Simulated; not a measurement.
# Ag2S: how the settings move a single-point run

Aim: see which settings change the result for Ag2S, by how much, and at what cost. The cell is built on a prototype (antifluorite) and needn't be the phase found in nature.

Computed with an electronic-structure code (reference: DFT, PBE, plane waves, PAW, unless a step's input says otherwise).

### 1 The structure to begin with

Symmetry: Fm-3m, No. 225, cubic system. The conventional cell has a = 6.193 Å, b = 6.193 Å, c = 6.193 Å, α = 90.00°, β = 90.00°, γ = 90.00°. Around S (site symmetry m-3m) lie 8 Ag at 2.68 Å. Around Ag (site symmetry -43m) lie 4 S at 2.68 Å.

As a file:

```
CELL_PARAMETERS angstrom
0.00000 3.09666 3.09666
3.09666 0.00000 3.09666
3.09666 3.09666 0.00000
ATOMIC_POSITIONS crystal
S 0.00000 0.00000 0.00000
Ag 0.25000 0.25000 0.25000
Ag 0.75000 0.75000 0.75000
```

### 2 Baseline

The input, input.yaml:

```yaml
crystal:
  lattice:
    - [0.0, 3.0966612312, 3.0966612312]
    - [3.0966612312, 0.0, 3.0966612312]
    - [3.0966612312, 3.0966612312, 0.0]
  atoms:
    - { symbol: S, position: [0.0, 0.0, 0.0] }
    - { symbol: Ag, position: [0.25, 0.25, 0.25] }
    - { symbol: Ag, position: [0.75, 0.75, 0.75] }
kpoints:
  mp_grid: { grid: [6, 6, 6] }
hamiltonian:
  xc: pbe
scf:
  occupations: { method: fermi_dirac, width: 0.02 }
  n_extra_bands: 4
output:
  forces: true
  stress: true
  eigenvalues: true
```

Started as:

```console
dft run input.yaml --threads 4 --pin off --max-ram 3686MiB --backend cpu --events-out ev --progress --plain --runs-dir out
```

### 3 Variant: ecutwfc 750

input.yaml, as its differences from that of step 2:

```diff
@@ -20 +20,3 @@
   eigenvalues: true
+basis:
+  ecutwfc: 750
```

### 4 Changing settings: dispersion d4

input.yaml, as its differences from that of step 2:

```diff
@@ -13,2 +13,3 @@
   xc: pbe
+  dispersion: d4
 scf:
```

### 5 Variant: xc lda

input.yaml, as its differences from that of step 2:

```diff
@@ -12,3 +12,3 @@
 hamiltonian:
-  xc: pbe
+  xc: lda
 scf:
```

### 6 Changing settings: mixing.ndim 1

input.yaml, as its differences from that of step 2:

```diff
@@ -16,2 +16,4 @@
   n_extra_bands: 4
+  mixing: { ndim: 1 }
+  max_iter: 60
 output:
```

### 7 Variant: ecutwfc 500

input.yaml, as its differences from that of step 2:

```diff
@@ -20 +20,3 @@
   eigenvalues: true
+basis:
+  ecutwfc: 500
```

### 8 Variant: occupations.width 0.2

input.yaml, as its differences from that of step 2:

```diff
@@ -14,3 +14,3 @@
 scf:
-  occupations: { method: fermi_dirac, width: 0.02 }
+  occupations: { method: fermi_dirac, width: 0.2 }
   n_extra_bands: 4
```

Q: Predict the outcome of this session. Wanted: for each run, ending; energy change; pressure; gap; force.

The runs gave:

| run | ending | energy change | pressure (GPa) | gap (eV) | force (eV/Å) | cycles | time |
| --- | --- | --- | --- | --- | --- | --- | --- |
| reference | converged | 0 | 1.4 | 0.00 | 0.00 | 6 | 0.87 s |
| 1: ecutwfc 750 | converged | -1.7 meV/atom | 1.4 | 0.00 | 0.00 | 6 | 1.5 s |
| 2: dispersion d4 | converged | -441.0 meV/atom (offset of the dispersion model) | -2.1 | 0.00 | 0.00 | 6 | 0.91 s |
| 3: xc lda | converged | not comparable | -6.6 | 0.00 | 0.00 | 7 | 0.96 s |
| 4: mixing.ndim 1 | converged | 0.0 meV/atom | 1.4 | 0.00 | 0.00 | 18 | 1.2 s |
| 5: ecutwfc 500 | converged | -1.5 meV/atom | 1.4 | 0.00 | 0.00 | 6 | 1.1 s |
| 6: occupations.width 0.2 | converged | +2.1 meV/atom (σ→0) | 1.4 | 0.00 | 0.00 | 7 | 0.96 s |

Residual by cycle in the longest SCF loop of each run; runs are numbered as in the table. The quantity is the density residual dr2, in eV.

| cycle | reference | run 1 | run 2 | run 3 | run 4 | run 5 | run 6 |
| --- | --- | --- | --- | --- | --- | --- | --- |
| 1 | 0.00498 | 0.00495 | 0.00498 | 0.0731 | 0.00498 | 0.00495 | 0.00539 |
| 3 | 5.3e-5 | 6.0e-5 | 5.3e-5 | 7.1e-4 | 1.6e-4 | 5.8e-5 | 6.9e-5 |
| 4 | 5.1e-6 | 5.6e-6 | 5.1e-6 | 4.4e-4 | 5.3e-5 | 5.3e-6 | 7.7e-6 |
| 6 | 1.5e-8 | 1.8e-8 | 1.5e-8 | 3.9e-8 | 9.3e-6 | 1.7e-8 | 1.1e-7 |
| 7 | - | - | - | 2.8e-10 | 4.4e-6 | - | 1.8e-8 |
| 9 | - | - | - | - | 1.2e-6 | - | - |
| 10 | - | - | - | - | 6.5e-7 | - | - |
| 12 | - | - | - | - | 2.1e-7 | - | - |
| 13 | - | - | - | - | 1.2e-7 | - | - |
| 15 | - | - | - | - | 4.5e-8 | - | - |
| 16 | - | - | - | - | 2.8e-8 | - | - |
| 18 | - | - | - | - | 1.0e-8 | - | - |

What this shows: The pressure spans -6.6 to 1.4 GPa over the reference and the converged variants.

Timing: 7 timed runs behind this (inputs of 3 atoms) needed 0.87 to 1.5 s of wall time each (median 0.96 s), on 4 threads of Arm Neoverse N1. Among them: PBE single point, 0.87 s. The hosts were shared with other jobs. The program was a development build.
